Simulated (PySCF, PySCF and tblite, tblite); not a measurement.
# C₇H₆O₂: a path driven as rotation about a bond, and NMR exchange, part 2 of 2

PySCF and tblite. Atoms count from 0. The steps go on from the part before.

## Step 10: Shieldings, start: PBE0/pcSseg-1

Job settings and geometry (Å):

```
{"job": {"kind": "nmr", "xc": "PBE0", "basis": "pcSseg-1", "grid": 0, "pop": false}, "charge": 0, "multiplicity": 1}
O     -2.996221    -0.149445     0.363845
C     -2.023967    -0.866235     0.196904
C     -0.661523    -0.400730     0.055203
C      0.387231    -1.310460    -0.133545
C      1.682806    -0.872545    -0.266834
C      1.956676     0.493364    -0.214567
C      0.946146     1.409702    -0.031234
C     -0.378492     0.983453     0.107622
O     -1.334480     1.893921     0.285181
H     -2.145985    -1.962695     0.143572
H      0.156192    -2.365360    -0.172214
H      2.485924    -1.578330    -0.411132
H      2.974724     0.837669    -0.319263
H      1.146946     2.468470     0.010143
H     -2.200389     1.427210     0.364407
```

Output:

```text
final grid: 13496 points
cycle   1  E = -420.0648420599  dE =  1.820e+00  |g| = 8.801e-01  |ddm| = 3.955e+00
cycle   2  E = -419.6914725395  dE =  3.734e-01  |g| = 1.649e+00  |ddm| = 2.615e+00
cycle   3  E = -420.2014496085  dE = -5.100e-01  |g| = 2.326e-01  |ddm| = 2.065e+00
cycle   4  E = -420.2126725634  dE = -1.122e-02  |g| = 7.483e-02  |ddm| = 2.866e-01
cycle   5  E = -420.2136097955  dE = -9.372e-04  |g| = 2.702e-02  |ddm| = 7.880e-02
cycle   6  E = -420.2137658966  dE = -1.561e-04  |g| = 6.795e-03  |ddm| = 3.154e-02
cycle   7  E = -420.2137754172  dE = -9.521e-06  |g| = 1.671e-03  |ddm| = 6.868e-03
cycle   8  E = -420.2137760051  dE = -5.879e-07  |g| = 4.838e-04  |ddm| = 1.992e-03
cycle   9  E = -420.2137760465  dE = -4.149e-08  |g| = 2.709e-04  |ddm| = 7.516e-04
cycle  10  E = -420.2137760646  dE = -1.802e-08  |g| = 5.165e-05  |ddm| = 3.154e-04
cycle  11  E = -420.2137760652  dE = -5.909e-10  |g| = 2.754e-05  |ddm| = 1.038e-04
converged SCF energy = -420.2137760652

GIAO shielding tensors (ppm)
atom      isotropic    diamagn.    paramagn.     s11        s22        s33       span
  0 O     -232.713     401.800    -634.513   -717.546   -339.435    358.842   1076.389
  1 C      -14.803     243.165    -257.968    -96.164    -30.986     82.741    178.906
  2 C       63.368     268.197    -204.829     -4.608     21.700    173.011    177.619
  3 C       47.149     251.685    -204.536    -55.089     23.511    173.026    228.115
  4 C       63.929     253.948    -190.019    -38.390     51.144    179.032    217.421
  5 C       43.995     254.220    -210.225    -69.020     25.018    175.987    245.007
  6 C       63.326     253.549    -190.223    -22.700     48.270    164.408    187.108
  7 C       15.285     248.320    -233.035    -60.326    -10.352    116.533    176.859
  8 O      195.555     390.602    -195.047     83.524    199.171    303.971    220.447
  9 H       21.664      28.186      -6.522     18.609     21.991     24.392      5.783
 10 H       24.079      32.152      -8.074     21.768     23.853     26.614      4.847
 11 H       24.528      30.270      -5.742     21.331     25.417     26.836      5.505
 12 H       23.889      29.821      -5.932     20.994     23.882     26.790      5.797
 13 H       24.411      30.148      -5.736     21.084     24.495     27.655      6.571
 14 H       19.504      32.238     -12.734      6.266     19.035     33.212     26.946
```

Run time: 21 s. Hardware: 1 thread of Arm Neoverse N1, shared host; peak memory 0.85 GiB.

Key values: HOMO -6.96 eV, LUMO -2.04 eV; dipole 3.04 D.

The input is unsound on purpose (integration grid far too coarse), so these values are not to be used.

## Step 11: Single-point energy, saddle of leg 1: PBE0/pcSseg-1

Job settings and geometry (Å):

```
{"job": {"kind": "sp", "xc": "PBE0", "basis": "pcSseg-1", "grid": 0, "pop": false}, "charge": 0, "multiplicity": 1}
O     -3.015627    -0.420331     0.552231
C     -2.052102    -1.007834     0.136195
C     -0.697756    -0.460898    -0.026068
C      0.380257    -1.339031    -0.146394
C      1.675438    -0.868431    -0.210525
C      1.912707     0.497614    -0.164007
C      0.857405     1.385367    -0.069469
C     -0.452907     0.922356    -0.008032
O     -1.493671     1.806012    -0.030260
H     -2.113605    -2.083616    -0.131844
H      0.186089    -2.401911    -0.171370
H      2.500489    -1.558879    -0.296416
H      2.924366     0.872230    -0.211055
H      1.033836     2.450883    -0.053835
H     -1.644917     2.206468     0.830848
```

Output:

```text
final grid: 13496 points
cycle   1  E = -420.0152275101  dE =  1.808e+00  |g| = 9.334e-01  |ddm| = 3.961e+00
cycle   2  E = -419.5462792285  dE =  4.689e-01  |g| = 1.807e+00  |ddm| = 3.478e+00
cycle   3  E = -420.1736493182  dE = -6.274e-01  |g| = 2.505e-01  |ddm| = 2.770e+00
cycle   4  E = -420.1857861452  dE = -1.214e-02  |g| = 8.732e-02  |ddm| = 3.224e-01
cycle   5  E = -420.1870398464  dE = -1.254e-03  |g| = 2.895e-02  |ddm| = 9.668e-02
cycle   6  E = -420.1872307915  dE = -1.909e-04  |g| = 7.805e-03  |ddm| = 3.572e-02
cycle   7  E = -420.1872451637  dE = -1.437e-05  |g| = 2.826e-03  |ddm| = 1.034e-02
cycle   8  E = -420.1872469403  dE = -1.777e-06  |g| = 7.615e-04  |ddm| = 3.432e-03
cycle   9  E = -420.1872470627  dE = -1.225e-07  |g| = 2.863e-04  |ddm| = 1.501e-03
cycle  10  E = -420.1872470803  dE = -1.758e-08  |g| = 5.878e-05  |ddm| = 3.176e-04
cycle  11  E = -420.1872470807  dE = -4.052e-10  |g| = 4.623e-05  |ddm| = 1.288e-04
cycle  12  E = -420.1872470813  dE = -5.473e-10  |g| = 8.600e-06  |ddm| = 4.982e-05
converged SCF energy = -420.1872470813
```

Run time: 8.6 s. Hardware: 1 thread of Arm Neoverse N1, shared host; peak memory 0.58 GiB.

This run: HOMO -7.24 eV, LUMO -1.76 eV; dipole 3.57 D.

The input is unsound on purpose (integration grid far too coarse), so these values are not to be used.

## Step 12: Shieldings, end: PBE0/pcSseg-1

Job settings and geometry (Å):

```
{"job": {"kind": "nmr", "xc": "PBE0", "basis": "pcSseg-1", "grid": 0, "pop": false}, "charge": 0, "multiplicity": 1}
O     -3.102112    -0.493171     0.290171
C     -2.066634    -1.081062     0.121586
C     -0.723265    -0.502935     0.026442
C      0.369965    -1.348661    -0.169468
C      1.654042    -0.855877    -0.261993
C      1.868431     0.511452    -0.158250
C      0.804913     1.369954     0.034438
C     -0.498368     0.884029     0.128893
O     -1.541711     1.707011     0.314991
H     -2.053212    -2.187993     0.019641
H      0.191028    -2.411301    -0.248732
H      2.486272    -1.525487    -0.413003
H      2.869564     0.909804    -0.227816
H      0.975255     2.435978     0.114627
H     -1.248351     2.625817     0.367891
```

Output:

```text
final grid: 13496 points
cycle   1  E = -420.0203399518  dE =  1.839e+00  |g| = 9.297e-01  |ddm| = 3.977e+00
cycle   2  E = -419.5302128439  dE =  4.901e-01  |g| = 1.830e+00  |ddm| = 3.882e+00
cycle   3  E = -420.1805446997  dE = -6.503e-01  |g| = 2.421e-01  |ddm| = 3.123e+00
cycle   4  E = -420.1920944082  dE = -1.155e-02  |g| = 9.077e-02  |ddm| = 3.379e-01
cycle   5  E = -420.1935405082  dE = -1.446e-03  |g| = 3.214e-02  |ddm| = 1.046e-01
cycle   6  E = -420.1937826168  dE = -2.421e-04  |g| = 7.817e-03  |ddm| = 3.710e-02
cycle   7  E = -420.1937973043  dE = -1.469e-05  |g| = 2.516e-03  |ddm| = 1.028e-02
cycle   8  E = -420.1937986293  dE = -1.325e-06  |g| = 7.934e-04  |ddm| = 3.448e-03
cycle   9  E = -420.1937987613  dE = -1.320e-07  |g| = 3.186e-04  |ddm| = 1.488e-03
cycle  10  E = -420.1937987817  dE = -2.040e-08  |g| = 4.806e-05  |ddm| = 3.560e-04
cycle  11  E = -420.1937987820  dE = -3.403e-10  |g| = 3.634e-05  |ddm| = 1.087e-04
cycle  12  E = -420.1937987824  dE = -3.113e-10  |g| = 8.489e-06  |ddm| = 4.126e-05
converged SCF energy = -420.1937987824

GIAO shielding tensors (ppm)
atom      isotropic    diamagn.    paramagn.     s11        s22        s33       span
  0 O     -359.254     396.543    -755.798  -1028.226   -413.217    363.681   1391.907
  1 C       -5.557     239.466    -245.022    -93.497     -1.046     77.873    171.369
  2 C       59.633     265.374    -205.741     -3.304     18.796    163.407    166.710
  3 C       44.464     251.241    -206.778    -57.694     16.949    174.136    231.831
  4 C       62.447     253.904    -191.457    -41.712     50.002    179.051    220.763
  5 C       47.147     254.366    -207.219    -64.117     30.923    174.636    238.752
  6 C       66.370     259.339    -192.969    -18.698     64.379    153.430    172.128
  7 C       22.184     249.282    -227.098    -58.661      4.664    120.549    179.211
  8 O      192.865     386.127    -193.262    119.199    220.040    239.356    120.157
  9 H       21.422      27.245      -5.824     18.299     21.944     24.023      5.723
 10 H       23.932      31.963      -8.031     21.671     23.670     26.455      4.784
 11 H       24.410      30.271      -5.860     21.261     25.235     26.736      5.475
 12 H       24.060      30.156      -6.096     20.978     24.251     26.951      5.973
 13 H       24.936      32.227      -7.291     21.525     25.008     28.274      6.749
 14 H       26.647      31.321      -4.674     19.416     25.646     34.880     15.464
```

It took 22 s on 1 thread of Arm Neoverse N1, shared host; peak memory 0.83 GiB.

This run: HOMO -6.98 eV, LUMO -1.65 eV; dipole 4.18 D.

The input is unsound on purpose (integration grid far too coarse), so these values are not to be used.

## Step 13: Second level: PBE0/pcSseg-1 + D3(BJ)

Job settings and geometry (Å):

```
{"job": {"smiles": "O=Cc1ccccc1O", "charge": 0, "mult": 1, "motion": "rotation", "what": "aryl ether", "atoms": [7, 8], "drives": [{"terms": [["t", [6, 7, 8, 14], 0.5], ["t", [2, 7, 8, 14], 0.5]], "by": 180, "n": 12}], "study": "path", "level": {"kind": "nmr", "xc": "PBE0", "basis": "pcSseg-1", "bad": "integration grid far too coarse", "grid": 0}, "fields": [80, 100, 800], "first": 4, "seed": 34, "kind": "pathvar"}, "charge": 0, "multiplicity": 1}
O     -2.996221    -0.149445     0.363845
C     -2.023967    -0.866235     0.196904
C     -0.661523    -0.400730     0.055203
C      0.387231    -1.310460    -0.133545
C      1.682806    -0.872545    -0.266834
C      1.956676     0.493364    -0.214567
C      0.946146     1.409702    -0.031234
C     -0.378492     0.983453     0.107622
O     -1.334480     1.893921     0.285181
H     -2.145985    -1.962695     0.143572
H      0.156192    -2.365360    -0.172214
H      2.485924    -1.578330    -0.411132
H      2.974724     0.837669    -0.319263
H      1.146946     2.468470     0.010143
H     -2.200389     1.427210     0.364407
```

Output:

```text
stationary points (kcal/mol above the start)
  n  kind          group   xTB      DFT    lowest mode
  0  minimum      Cs       0.00     0.00     127.6
  1  saddle       C1      14.00    16.73    -507.1
  2  minimum      Cs       8.74    12.64      73.4

GFN2-xTB energies: T/K, barrier G, reaction G (kcal/mol), k forward, k back (1/s)
 150.00    12.78     8.32   1.48e-06   1.97e+06
 200.00    12.72     8.26      0.104   1.09e+08
 250.00    12.67     8.18       88.2   1.26e+09
 298.15    12.61     8.11   7.04e+03   6.21e+09
 350.00    12.57     8.03   2.08e+05   2.14e+10
 400.00    12.53     7.95   2.39e+06   5.25e+10
 500.00    12.47     7.79   7.37e+07   1.86e+11

PBE0/pcSseg-1 + D3(BJ) energies: T/K, barrier G, reaction G (kcal/mol), k forward, k back (1/s)
 150.00    15.51    12.23   1.57e-10   1.03e+08
 200.00    15.45    12.16   0.000109   2.12e+09
 250.00    15.39    12.09      0.364   1.35e+10
 298.15    15.34    12.02       70.5   4.53e+10
 350.00    15.29    11.93   4.11e+03   1.16e+11
 400.00    15.25    11.85   7.71e+04   2.31e+11
 500.00    15.20    11.69   4.73e+06    6.1e+11
```

Run time: 3.1 min. Hardware: 1 thread of Arm Neoverse N1, shared host; peak memory 0.88 GiB. This counts the runs that the step sums up.

This level is unsound on purpose: integration grid far too coarse. Its values are not to be used.

Barriers by level (kcal/mol; entropies in cal/(mol K)). Zero-point and thermal terms come from xTB in every row. ΔG‡ leaves symmetry out; the rate counts equivalent paths (a factor of 2); effective ΔG‡, where given, is the barrier that would give that rate by Eyring's equation alone:

```
                 level    ΔE‡  with zero-point    ΔH‡  ΔS‡  ΔG‡ (298 K)  ΔE of reaction  k at 298 K (1/s)  effective ΔG‡
              GFN2-xTB  14.00            12.91  13.07  1.5        12.61            8.74             7e+03          12.20
PBE0/pcSseg-1 + D3(BJ)  16.72            15.64  15.80  1.5        15.34           12.64                70          14.93
```

## Step 14: What came out

What follows sums up all 2 parts.

```
                        quantity                               value
barrier (PBE0/pcSseg-1 + D3(BJ))  ΔE‡ 16.1, ΔG‡(298 K) 14.7 kcal/mol
              barrier (GFN2-xTB)                   ΔE‡ 14.0 kcal/mol
                   rate at 298 K                         2.1e+02 s⁻¹
                 end of the path        12.2 kcal/mol from the start
```

In words: DFT puts the top 16.1 kcal/mol above the start (xTB: 14.0); the rate from the DFT barrier is 2.1e+02 s⁻¹ at 298 K. An error of 1.4 kcal/mol changes that rate tenfold.
